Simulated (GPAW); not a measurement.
## WAu in GPAW: the effect of target pressure

The system is WAu.

```
W Au
1.0
     0.00000    2.74798    2.74798
     2.74798    0.00000    2.74798
     2.74798    2.74798    0.00000
W Au
1 1
Direct
  0.00000 0.00000 0.00000
  0.75000 0.75000 0.75000
```

The cell was built by a generator and needn't be a form met in nature.

Alike in all runs:

* Program: GPAW 26.7.0
* Task: relaxation of cell and atoms
* Functional: PBE
* Potentials or basis: GPAW PAW data sets (gpaw-data 1.2.1)
* Cutoff: 600 eV
* Basis: pw
* k mesh: 8 × 8 × 8
* Occupations: fermi-dirac, width 0.05 eV
* Spin: no spin polarisation

Each run relaxes the cell or the atoms first.

```tsv
target pressure	target pressure	relaxed volume (Å³/atom)
0 GPa	-	24.76
2 GPa	2 GPa	24.39
5 GPa	5 GPa	23.86
10 GPa	10 GPa	?
20 GPa	20 GPa	22.00
30 GPa	30 GPa	21.09
```

**Question.** What does the run with target pressure 10 GPa give?

**Answer.** Relaxed volume 23.15 Å³/atom.

Worked out: In Murnaghan's law V^(-B') rises as a straight line in P. The other rows fit best with B' = 4.7, V0 = 24.76 Å³/atom and B0 = 126 GPa, which gives 23.14 Å³/atom at 10 GPa, against the run's 23.15.

Caveats: with this Au data set, volumes or pressures lay over 1.5 % or 2 GPa off other programs in two to four cells of ten; the real-space grid changes only in steps as the cell moves; the volume moved by over 15 % at a fixed basis, so the end points are rough (some runs).

Cost: 6 timed runs behind this (PBE cell relaxation; inputs of 2 atoms) took 74 s to 2.1 min of wall time each (median 1.7 min), on one thread of Arm Neoverse V1. The hosts were shared, so the times are rough.
